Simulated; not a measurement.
# Ag6Ir: one candidate of a structure search, part 3 of 4

Aim: relax a trial structure of Ag6Ir and see where it ends.

DFT PBE, scalar-relativistic, plane waves, PAW.

## Step 4: Spin check on a coarse mesh

input.yaml reads:

```yaml
crystal:
  lattice:
    - [6.4939978287, 0.0, 0.0]
    - [0.0, 6.4939978287, 0.0]
    - [0.0, 0.0, 6.4939978287]
  atoms:
    - { symbol: Ag, position: [0.2000398823, 0.5, 0.5] }
    - { symbol: Ag, position: [0.5, 0.2000398823, 0.5] }
    - { symbol: Ag, position: [0.7999601177, 0.5, 0.5] }
    - { symbol: Ag, position: [0.5, 0.7999601177, 0.5] }
    - { symbol: Ag, position: [0.5, 0.5, 0.2000398823] }
    - { symbol: Ag, position: [0.5, 0.5, 0.7999601177] }
    - { symbol: Ir, position: [0.0, 0.0, 0.0], spin: 1.0 }
basis:
  ecutwfc: 420
kpoints:
  mp_grid: { grid: [4, 4, 4] }
hamiltonian:
  xc: pbe
scf:
  occupations: { method: gaussian, width: 0.1 }
  lower_state_search: "off"
output:
  forces: true
  stress: true
  eigenvalues: true
  populations: true
magnetization:
  spin_polarized: true
```

Started as:

```console
$ dft run input.yaml --threads 1 --pin off --max-ram 2560MiB --backend cpu --events-out ev --progress --plain --runs-dir out
```

Standard output (excerpt; [...] marks lines left out):

```text
[...]
SCF converged after 21 iterations
Magnetization: 2.9553 μB (66.9776 up, 64.0224 down)
Absolute magnetization: 2.9761 μB (∫|ρ↑−ρ↓|, with the PAW one-centre terms)
Spin contamination: 0.0529 ħ² per cell (⟨S²⟩ above its minimum at these occupations)
[...]
Free energy (F): -57467.070460 eV
[...]
E sigma→0 (E₀):  -57467.058752 eV
Entropy (-TS):   -0.023415 eV (-3.345 meV/atom)
Fermi energy:    4.788823 eV
[...]
        0.000000       0.000000       0.298008
  P = ⅓ Tr σ = 0.2980 GPa (2.980 kbar)
--- Band table (eV; the first three rows and the last of 20) ---
[...]
--- Löwdin populations: 7 sites ---
  site symbol       q [e]    m [muB]
     0     Ag     18.9322     0.0280
     1     Ag     18.9322     0.0280
     2     Ag     18.9322     0.0280
     3     Ag     18.9322     0.0280
     4     Ag     18.9322     0.0280
     5     Ag     18.9322     0.0280
     6     Ir     17.0118     2.8068
  spilling = 0.003016 (of n_electrons = 131.000000)
```

It took 54 s on 1 thread of Arm Neoverse V1, shared host; peak memory 0.71 GiB.

Site by site:

```
atom  moment in the atom's sphere (μB)  Löwdin electrons
 Ag1                              0.01             18.93
 Ag2                              0.01             18.93
 Ag3                              0.01             18.93
 Ag4                              0.01             18.93
 Ag5                              0.01             18.93
 Ag6                              0.01             18.93
 Ir7                              2.73             17.01
```

The Löwdin counts miss 0.40 of the 131 electrons, which the atomic orbitals do not span, so they are no charges.

The same cell is solved with trial moments on Ir. The largest site moment that stays is 2.73 μB and the cell's total 2.96 μB. The workflow keeps spin only above 0.25 μB on a site, so spin is kept from here on.

## Step 5: Full relaxation

The end of the coarse run is made exact in the group found at a tolerance of 0.06 Å and reduced to its primitive cell.

input.yaml, as its differences from that of step 4:

```diff
@@ -12,3 +12,3 @@
     - { symbol: Ag, position: [0.5, 0.5, 0.7999601177] }
-    - { symbol: Ir, position: [0.0, 0.0, 0.0], spin: 1.0 }
+    - { symbol: Ir, position: [0.0, 0.0, 0.0], spin: 3.01 }
 basis:
@@ -16,3 +16,3 @@
 kpoints:
-  mp_grid: { grid: [4, 4, 4] }
+  mp_grid: { grid: [6, 6, 6] }
 hamiltonian:
@@ -21,3 +21,2 @@
   occupations: { method: gaussian, width: 0.1 }
-  lower_state_search: "off"
 output:
@@ -27,3 +26,12 @@
   populations: true
+  write_density: true
+  write_potential: true
+  elf: true
+  volumetric_format: npy
 magnetization:
   spin_polarized: true
+relax:
+  adjacent_minimum: "off"
+  f_tol: 0.01
+  max_steps: 80
+  cell: { stress_tol: 0.05 }
```

Started as:

```console
$ dft run input.yaml --threads 1 --pin off --max-ram 2560MiB --backend cpu --events-out ev --progress --plain --runs-dir out
```

Standard output:

```text
Warning: where an SCF of this run starts from atoms to list the orders of its open shells, Ir (site 6, from 0) starts with 3.00 μB on its 5d shell, in the place of the 3.01 μB that the deck gives it: its open shells can hold no more by Hund's first rule. To start from spheres of the given moment, type scf.initial_density.shell_occupations: []
Warning: RAYON_NUM_THREADS=1 ignored (pool sized by the plan → 1); use --threads N
Engine: dft, aarch64-unknown-linux-gnu
Pseudopotentials: kind: paw
Pseudopotential: Ag, paw, valence charge 19, recommended cutoff 420 eV (normal), Ag.paw
Pseudopotential: Ir, paw, valence charge 17, recommended cutoff 420 eV (normal), Ir.paw
Functional definition: PBE
  parameter kappa = 0.804
  parameter beta = 0.06672455060314922
  exchange = pbe_x(kappa = kappa, mu = beta*pi^2/3)
  correlation = pbe_c(beta = beta)
Crystal: 7 atoms, lattice volume = 273.865 Å³
Basis set: ecut = 420 eV, 5377 PW (Γ), exchange–correlation on 90×90×90 points (8 copies of the dense FFT grid, shifted against one another)
Bands: 81, of which v1, the nominal top of the filled ones, is band 66 counted from 1 (65 counted from 0)
Symmetry: 48 space group operations
Space group: Pm-3m (ITA 221), of the structure as read, at distance tolerance 6.5e-5 Å
Magnetic group: BNS 221.92 (UNI 1594), of the structure as read, at distance tolerance 6.5e-5 Å
k-points: 20 of 216
Non-local potential: Ag, projectors of the file, l = 0: 3, l = 1: 2, l = 2: 2, l = 3: 1
Non-local potential: Ir, projectors of the file, l = 0: 3, l = 1: 2, l = 2: 2, l = 3: 1
PAW form: soft (Blöchl's): semilocal exchange-correlation on the pseudo side does not see the compensation charge
PAW one-centre angular grid: Ag, 590 points (default); XC on 64 Gauss nodes
PAW one-centre angular grid: Ir, 590 points (default); XC on 64 Gauss nodes
Starting moments: Σ|m| = 3.01 μB on 1 of 7 sites
Initial wavefunctions: pseudopotential atomic-orbital guess
Functional: x = pbe(κ = 0.804, μ = 0.2195149727645171), c = pbe(β = 0.06672455060314922)
SCF iter   1: F=—  HF=-57467.095135 eV  |F-HF|=—  |Δ(HF+E_count)|=         —  Δρ=1.89e-2 (↑1.51e-2 ↓1.89e-2)  dr2=4.44e0  dr2_m=8.12e-2  M=2.338 μB ∫|m|=2.530 μB  β_m=0.30  ethr=3.10e-3  ⟨swp⟩=5.8  Hψ=10897  notcnv=0  defer=27
Mixer restart at iter 1: flushing history
preconditioner: auto → none  [metal: Δε(μ)=0.003 eV  Ē_g=7.092 eV  σ=0.100 eV  W_gap=0.02  n_scr=80 (ndim 8)  ℏωp=19.4 eV  f_vac=0.369  D(μ)=22.18/eV (n_scr^D=250)  sad-step TF]
SCF iter   2: F=—  HF=-57466.822322 eV  |F-HF|=—  |Δ(HF+E_count)|=   2.73e-1  Δρ=1.16e-2 (↑8.22e-3 ↓1.16e-2)  dr2=1.80e0  dr2_m=4.43e-2  M=2.393 μB ∫|m|=2.556 μB  β_m=0.50  ethr=3.10e-3  ⟨swp⟩=2.0  Hψ=3917  notcnv=0  defer=187
SCF iter   3: F=—  HF=-57466.865171 eV  |F-HF|=—  |Δ(HF+E_count)|=   4.28e-2  Δρ=1.04e-2 (↑4.58e-3 ↓1.04e-2)  dr2=1.40e0  dr2_m=5.04e-2  M=3.123 μB ∫|m|=3.153 μB  β_m=0.38  ethr=1.37e-3  ⟨swp⟩=2.4  Hψ=5328  notcnv=0  defer=304
SCF iter   4: F=—  HF=-57466.776934 eV  |F-HF|=—  |Δ(HF+E_count)|=   8.82e-2  Δρ=8.98e-3 (↑1.99e-3 ↓8.98e-3)  dr2=6.85e-2  dr2_m=5.32e-2  M=2.769 μB ∫|m|=2.847 μB  β_m=0.60  ethr=1.06e-3  ⟨swp⟩=2.1  Hψ=4169  notcnv=0  defer=275
SCF iter   5: F=—  HF=-57467.058458 eV  |F-HF|=—  |Δ(HF+E_count)|=         —  Δρ=1.34e-2 (↑1.20e-3 ↓1.34e-2)  dr2=1.15e-1  dr2_m=1.22e-1  M=2.784 μB ∫|m|=2.849 μB  β_m=1.00  ethr=5.23e-5  ⟨swp⟩=2.0  Hψ=5908  notcnv=0  defer=278
Mixer restart at iter 5: flushing history
SCF iter   6: F=—  HF=-57467.019924 eV  |F-HF|=—  |Δ(HF+E_count)|=   3.85e-2  Δρ=4.70e-3 (↑1.76e-3 ↓4.70e-3)  dr2=3.13e-1  dr2_m=1.42e-2  M=2.573 μB ∫|m|=2.660 μB  β_m=0.60  ethr=3.82e-5  ⟨swp⟩=2.8  Hψ=6122  notcnv=0  defer=287
SCF iter   7: F=—  HF=-57467.242029 eV  |F-HF|=—  |Δ(HF+E_count)|=   2.22e-1  Δρ=1.24e-2 (↑4.96e-3 ↓1.24e-2)  dr2=3.17e0  dr2_m=5.46e-2  M=3.443 μB ∫|m|=3.455 μB  β_m=0.38  ethr=3.82e-5  ⟨swp⟩=2.9  Hψ=6714  notcnv=0  defer=309  recentre
SCF iter   8: F=—  HF=-57467.002870 eV  |F-HF|=—  |Δ(HF+E_count)|=   2.39e-1  Δρ=2.16e-3 (↑6.57e-4 ↓2.16e-3)  dr2=3.83e-2  dr2_m=3.95e-3  M=2.694 μB ∫|m|=2.767 μB  β_m=0.34  ethr=3.82e-5  ⟨swp⟩=2.9  Hψ=6781  notcnv=0  defer=296
SCF iter   9: F=—  HF=-57467.004448 eV  |F-HF|=—  |Δ(HF+E_count)|=   1.58e-3  Δρ=9.81e-4 (↑4.86e-4 ↓9.81e-4)  dr2=1.96e-3  dr2_m=1.30e-3  M=2.755 μB ∫|m|=2.822 μB  β_m=0.67  ethr=2.92e-5  ⟨swp⟩=1.6  Hψ=3880  notcnv=0  defer=284
SCF iter  10: F=—  HF=-57467.007681 eV  |F-HF|=—  |Δ(HF+E_count)|=   3.23e-3  Δρ=1.22e-4 (↑1.22e-4 ↓1.19e-4)  dr2=2.17e-4  dr2_m=2.12e-5  M=2.781 μB ∫|m|=2.848 μB  β_m=0.67  ethr=1.50e-6  ⟨swp⟩=2.5  Hψ=5854  notcnv=0  defer=294
SCF iter  11: F=—  HF=-57467.007717 eV  |F-HF|=—  |Δ(HF+E_count)|=   3.64e-5  Δρ=6.06e-5 (↑6.06e-5 ↓5.80e-5)  dr2=2.36e-5  dr2_m=3.15e-6  M=2.777 μB ∫|m|=2.843 μB  β_m=0.63  ethr=1.65e-7  ⟨swp⟩=2.0  Hψ=4779  notcnv=0  defer=294
SCF iter  12: F=—  HF=-57467.007582 eV  |F-HF|=—  |Δ(HF+E_count)|=   1.35e-4  Δρ=3.03e-5 (↑3.03e-5 ↓2.84e-5)  dr2=5.29e-6  dr2_m=7.98e-7  M=2.776 μB ∫|m|=2.842 μB  β_m=0.59  ethr=1.80e-8  ⟨swp⟩=2.0  Hψ=5569  notcnv=0  defer=294
SCF iter  13: F=—  HF=-57467.007585 eV  |F-HF|=—  |Δ(HF+E_count)|=   2.29e-6  Δρ=7.98e-6 (↑5.90e-6 ↓7.98e-6)  dr2=3.11e-7  dr2_m=7.33e-8  M=2.776 μB ∫|m|=2.842 μB  β_m=0.55  ethr=4.04e-9  ⟨swp⟩=2.0  Hψ=4873  notcnv=0  defer=294
SCF iter  14: F=—  HF=-57467.007585 eV  |F-HF|=—  |Δ(HF+E_count)|=   2.13e-7  Δρ=2.81e-6 (↑1.70e-6 ↓2.81e-6)  dr2=9.89e-8  dr2_m=7.35e-9  M=2.776 μB ∫|m|=2.842 μB  β_m=0.67  ethr=2.37e-10  ⟨swp⟩=2.0  Hψ=5754  notcnv=0  defer=294
SCF iter  15: F=—  HF=-57467.007585 eV  |F-HF|=—  |Δ(HF+E_count)|=   6.10e-8  Δρ=5.21e-7 (↑3.69e-7 ↓5.21e-7)  dr2=1.93e-9  dr2_m=3.66e-10  M=2.776 μB ∫|m|=2.842 μB  β_m=0.84  ethr=7.55e-11  ⟨swp⟩=2.0  Hψ=3832  notcnv=0  defer=294
SCF iter  16: F=-57467.007585 eV  HF=-57467.007585 eV  |F-HF|=2.26e-10  |Δ(HF+E_count)|=   3.46e-9  Δρ=1.55e-7 (↑6.50e-8 ↓1.55e-7)  dr2=2.83e-10  dr2_m=2.24e-11  M=2.776 μB ∫|m|=2.842 μB  ethr=1.47e-12  ⟨swp⟩=11.2  Hψ=18923  notcnv=0
SCF 1 converged in 16 iterations: F = -57467.007585 eV  dr2 = 2.83e-10
relax step   1: F+E_penalty+E_count = -57467.00758503 eV  Δ(F+E_penalty+E_count) = +0.000e0 eV  max|allowed force component| = 1.273e-2 eV/Å  Δτ_max = 0.0000 Å  P = +0.311 GPa  Ω = 273.865 Å³  (16 SCF iters, dr2 threshold 1.00e-7 eV, accepted)
[... 17 lines left out ...]
relax step   2: F+E_penalty+E_count = -57467.01046247 eV  Δ(F+E_penalty+E_count) = -2.877e-3 eV  max|allowed force component| = 1.215e-2 eV/Å  Δτ_max = 0.0012 Å  P = +0.112 GPa  Ω = 276.407 Å³  energy of the carried Pulay correction = -5.491e-4 eV  (8 SCF iters, dr2 threshold 2.41e-7 eV, accepted)
[... 11 lines left out ...]
relax step   3: F+E_penalty+E_count = -57467.01065732 eV  Δ(F+E_penalty+E_count) = -1.949e-4 eV  max|allowed force component| = 2.293e-2 eV/Å  Δτ_max = 0.0024 Å  P = +0.015 GPa  Ω = 277.930 Å³  energy of the carried Pulay correction = -8.757e-4 eV  (6 SCF iters, dr2 threshold 3.14e-8 eV, accepted)
[... 11 lines left out ...]
relax step   4: F+E_penalty+E_count = -57467.01067464 eV  Δ(F+E_penalty+E_count) = -1.732e-5 eV  max|allowed force component| = 9.277e-3 eV/Å  Δτ_max = 0.0014 Å  P = -0.014 GPa  Ω = 278.128 Å³  energy of the carried Pulay correction = -9.181e-4 eV  (7 SCF iters, dr2 threshold 3.29e-8 eV, accepted)
[... 14 lines left out ...]
relax step   5: F+E_penalty+E_count = -57467.01159129 eV  Δ(F+E_penalty+E_count) = -9.167e-4 eV  max|allowed force component| = 9.288e-3 eV/Å  Δτ_max = 0.0000 Å  P = -0.018 GPa  Ω = 278.128 Å³  stress off target by 1.79e-2 GPa  SCF on the basis re-selected at this cell (its energy is not comparable with the rows above)  (10 SCF iters)
basis re-selected at this cell: Δ(F+E_penalty+E_count) = -9.167e-4 eV, ΔP = -0.003 GPa vs the last step (what re-selecting the basis moved, of the pressure what is left beyond the Pulay correction that the steps carried, after the strain that the cell walked since its last selection, with what the two solves' SCF thresholds leave and, on support functions, any second-order correction that the steps lacked; it is no measure of the basis error at this ecutwfc). This SCF's stress stands 1.79e-2 GPa from its target on what of the cell is left free (relax.cell.stress_tol is 5.00e-2 GPa) and its largest allowed force component is 9.29e-3 eV/Å (relax.f_tol is 1.00e-2 eV/Å): within both
SCF converged after 10 iterations
Magnetization: 2.7886 μB (66.8943 up, 64.1057 down)
Absolute magnetization: 2.8551 μB (∫|ρ↑−ρ↓|, with the PAW one-centre terms)
Spin contamination: 0.1241 ħ² per cell (⟨S²⟩ above its minimum at these occupations)
Per-site moments (μB) at R_I (Å): [(0.006374758137173606, 1.07905781128627), (0.006374758137172807, 1.07905781128627), (0.006374758137173693, 1.07905781128627), (0.006374758137173168, 1.07905781128627), (0.006374758137173834, 1.07905781128627), (0.0063747581371738134, 1.07905781128627), (2.7027368354208026, 1.9789255291379815)]
Free energy (F): -57467.011591 eV
Harris-Foulkes:  -57467.011591 eV  (|F-HF|=1.46e-11)
Internal energy: -57466.982406 eV  (E = F + TS)
E sigma→0 (E₀):  -57466.996999 eV
Entropy (-TS):   -0.029185 eV (-4.169 meV/atom)
Fermi energy:    4.739735 eV
--- Per-component energies (eV) ---
  E_band       = -3159.304937
  E_kinetic    = 3784.793413
  E_local      = -29398.954965  (includes V_loc(G=0)·N_el)
  E_nonlocal   = 563.387182
  E_hartree    = 13149.100387
  E_xc         = -1363.527260
  E_vxc        = -1689.783360  (∫ρ·V_xc dr)
  E_paw        = -32644.652659  (= ΣΔE_a)
  E_vpaw       = -2716.949918  (= ΣTr[D̂ρ^β])
  E_aug_tail   = 0.001918  (compensation charges beyond the density's cutoff)
  E_ewald      = -11557.130422
  E_smearing   = -0.029185  (= −TS)
  E_closure    = 0.000000  (closes the sum)
  Σ components = -57467.011591   (vs F -57467.011591, Δ=0.00e0)
--- Forces (eV/Å), atoms counted from 1 ---
  atom   1  Ag     0.00928793    -0.00000000    -0.00000000
  atom   2  Ag     0.00000000     0.00928793     0.00000000
  atom   3  Ag    -0.00928793     0.00000000     0.00000000
  atom   4  Ag    -0.00000000    -0.00928793    -0.00000000
  atom   5  Ag     0.00000000     0.00000000     0.00928793
  atom   6  Ag    -0.00000000    -0.00000000    -0.00928793
  atom   7  Ir     0.00000000     0.00000000     0.00000000
  max |Σ_I F_I| component: 8.38e-17 eV/Å
--- Stress (GPa, compression-positive) ---
       -0.017860      -0.000000       0.000000
       -0.000000      -0.017860       0.000000
        0.000000       0.000000      -0.017860
  P = ⅓ Tr σ = -0.0179 GPa (-0.179 kbar)
--- Band table (eV; the first three rows and the last of 40) ---
  k-point 0 ↑: bands = ["-86.6368", "-86.5605", "-86.5442", "-86.5442", "-86.5377", "-86.5377", "-86.5377", "-50.2621", "-50.1453", "-50.1453", "-50.0824", "-50.0824", "-50.0824", "-50.0308", "-50.0308", "-50.0308", "-49.9981", "-49.9981", "-49.9981", "-49.9812", "-49.9812", "-49.9812", "-49.9537", "-49.9537", "-49.9537", "-43.6753", "-43.6753", "-43.6753", "-1.5771", "-0.1383", "-0.1383", "-0.1383", "0.2678", "0.2678", "0.2678", "0.4810", "0.4810", "0.5407", "0.5780", "0.5780", "0.5780", "0.6282", "0.6282", "0.8776", "1.3472", "1.3472", "1.3472", "1.5495", "1.5495", "1.5495", "1.6968", "1.6968", "1.6968", "1.7132", "1.7132", "2.0038", "2.4641", "2.4641", "2.4641", "2.8349", "2.8349", "3.5264", "3.5264", "3.5264", "3.6835", "5.2900", "5.2900", "5.2900", "5.3849", "5.3849", "6.7106", "9.4723", "9.4723", "9.4723", "9.7681", "9.7681", "9.7681", "10.6281", "10.6281", "10.6281", "11.9548"]
[... 3 lines left out ...]
--- Relaxed structure (4 steps of the walk, 4 accepted, 1 SCFs on fresh bases) ---
  F+E_penalty+E_count = -57467.01159129 eV   max|allowed force component| = 9.288e-3 eV/Å   (the final SCF, on the basis selected at the relaxed cell)
  cell:  # Å, volume = 278.1282 Å³
    - [6.5275218408664415, 2.6481536735324493e-34, 2.8888949165808538e-34]
    - [1.364200377274292e-34, 6.5275218408664415, 0.0]
    - [2.8888949165808538e-34, 0.0, 6.5275218408664415]
  atoms:
    - { symbol: Ag, position: [0.20037449035813001, 0.5, 0.5] }
    - { symbol: Ag, position: [0.5, 0.20037449035813001, 0.5] }
    - { symbol: Ag, position: [0.79962550964187, 0.5, 0.5] }
    - { symbol: Ag, position: [0.5, 0.79962550964187, 0.5] }
    - { symbol: Ag, position: [0.5, 0.5, 0.20037449035813001] }
    - { symbol: Ag, position: [0.5, 0.5, 0.79962550964187] }
    - { symbol: Ir, position: [9.540257248394272e-21, 1.4310385872592025e-20, 1.431038587259203e-20] }
--- Löwdin populations: 7 sites ---
  site symbol       q [e]    m [muB]
     0     Ag     18.9241     0.0083
     1     Ag     18.9241     0.0083
     2     Ag     18.9241     0.0083
     3     Ag     18.9241     0.0083
     4     Ag     18.9241     0.0083
     5     Ag     18.9241     0.0083
     6     Ir     17.0615     2.7691
  spilling = 0.003007 (of n_electrons = 131.000000)
```

It took 6.1 min on 1 thread of Arm Neoverse V1, shared host; peak memory 0.94 GiB.

Relaxation path:

| step | energy from step 1 (eV/cell) | largest force component (eV/Å) | pressure (GPa) | volume (Å³) |
| --- | --- | --- | --- | --- |
| 1 | 0.0000 | 0.0127 | 0.31 | 273.86 |
| 2 | -0.0029 | 0.0121 | 0.11 | 276.41 |
| 3 | -0.0031 | 0.0229 | 0.02 | 277.93 |
| 4 | -0.0031 | 0.0093 | -0.01 | 278.13 |
| 5 | -0.0040 | 0.0093 | -0.02 | 278.13 |

Step 1 is the start. Step 5 repeats the geometry before it on a plane-wave basis chosen anew for that cell, so its energy need not be comparable with the rows above.

|  | before | after | change |
| --- | --- | --- | --- |
| a (Å) | 6.494 | 6.528 | +0.5 % |
| b (Å) | 6.494 | 6.528 | +0.5 % |
| c (Å) | 6.494 | 6.528 | +0.5 % |
| volume (Å³/atom) | 39.12 | 39.73 | +1.6 % |
| shortest distance (Å) | 2.598 | 2.616 | +0.7 % |
| space group (0.01 Å) | Pm-3m | Pm-3m | same |

Forces and stress were held to the start's 48 operations: a distortion of lower symmetry was not tested.

Site by site:

```csv
atom,moment in the atom's sphere (μB),Löwdin electrons
Ag1,0.01,18.92
Ag2,0.01,18.92
Ag3,0.01,18.92
Ag4,0.01,18.92
Ag5,0.01,18.92
Ag6,0.01,18.92
Ir7,2.70,17.06
```

The Löwdin counts miss 0.39 of the 131 electrons, which the atomic orbitals do not span, so they are no charges.

Density in a lattice plane of the grid's cell (edges 6.53 and 6.53 Å, at 0.500 of the third edge), which holds Ag.

Ten even steps from ' ' (0.00 e/Å³) to '@' (19.23 e/Å³):
```
                                                
                      ..::..                    
                    ::++**++::                  
                  ..--##@@##--..                
                    ::++##++::                  
                      ..::..                    
                                                
        ..::..                      ..::..      
      --++##==::                  ::==##++--    
    ..==%%@@##::                  ::##@@%%==..  
      --++##==::                  ::==##++--    
        ..::..                      ..::..      
                                                
                      ..::..                    
                    ::++##++::                  
                  ..--##@@##--..                
                    ::++**++::                  
                      ..::..                    
                                                
                                                
```
Columns run along the first of these edges and rows up along the second, over one cell in 24 and 20 even steps from the bottom left corner. Atoms in the plane (fractional): Ag at (0.20, 0.50), Ag at (0.80, 0.50), Ag at (0.50, 0.20), Ag at (0.50, 0.80).

ELF in the same plane.

Values, 12 rows by 12 columns:
```
0.01 0.01 0.04 0.12 0.17 0.31 0.43 0.31 0.17 0.12 0.04 0.01
0.03 0.04 0.07 0.14 0.23 0.56 0.77 0.56 0.23 0.14 0.07 0.04
0.11 0.12 0.14 0.15 0.22 0.52 0.72 0.52 0.22 0.15 0.14 0.12
0.16 0.17 0.23 0.22 0.16 0.23 0.33 0.23 0.16 0.22 0.23 0.17
0.19 0.31 0.56 0.52 0.23 0.17 0.17 0.17 0.23 0.52 0.56 0.31
0.18 0.43 0.77 0.72 0.33 0.17 0.18 0.17 0.33 0.72 0.77 0.43
0.19 0.31 0.56 0.52 0.23 0.17 0.17 0.17 0.23 0.52 0.56 0.31
0.16 0.17 0.23 0.22 0.16 0.23 0.33 0.23 0.16 0.22 0.23 0.17
0.11 0.12 0.14 0.15 0.22 0.52 0.72 0.52 0.22 0.15 0.14 0.12
0.03 0.04 0.07 0.14 0.23 0.56 0.77 0.56 0.23 0.14 0.07 0.04
0.01 0.01 0.04 0.12 0.17 0.31 0.43 0.31 0.17 0.12 0.04 0.01
0.00 0.01 0.03 0.11 0.16 0.19 0.18 0.19 0.16 0.11 0.03 0.01
```
Columns run along the first of these edges and rows up along the second, over one cell in 12 and 12 even steps from the bottom left corner. Atoms in the plane (fractional): Ag at (0.20, 0.50), Ag at (0.80, 0.50), Ag at (0.50, 0.20), Ag at (0.50, 0.80).

Both are smooth fields of the valence electrons: close to the nuclei they are not physical.

Spin density (up less down) in a lattice plane of the grid's cell (edges 6.53 and 6.53 Å, at 0.500 of the third edge), which holds Ag.

Ten even steps from '0' (0.00 e/Å³) to '9' (0.01 e/Å³):
```
222212223333233332221222
222112223332223332221122
211112223335953332221111
222122223324842332222122
222222222323332322222222
222222222111111122222222
333333221100000112233333
433333321000000012333333
432343320000000002334323
432597320000000002379523
432343320000000002334323
433333321000000012333333
333333221100000112233333
222222222111111122222222
222222222323332322222222
222122223324842332222122
211112223335953332221111
222112223332223332221122
222212223333233332221222
222222223344444332222222
```
Columns run along the first of these edges and rows up along the second, over one cell in 24 and 20 even steps from the bottom left corner. Atoms in the plane (fractional): Ag at (0.20, 0.50), Ag at (0.80, 0.50), Ag at (0.50, 0.20), Ag at (0.50, 0.80).

(Part 3 of 4 ends here.)
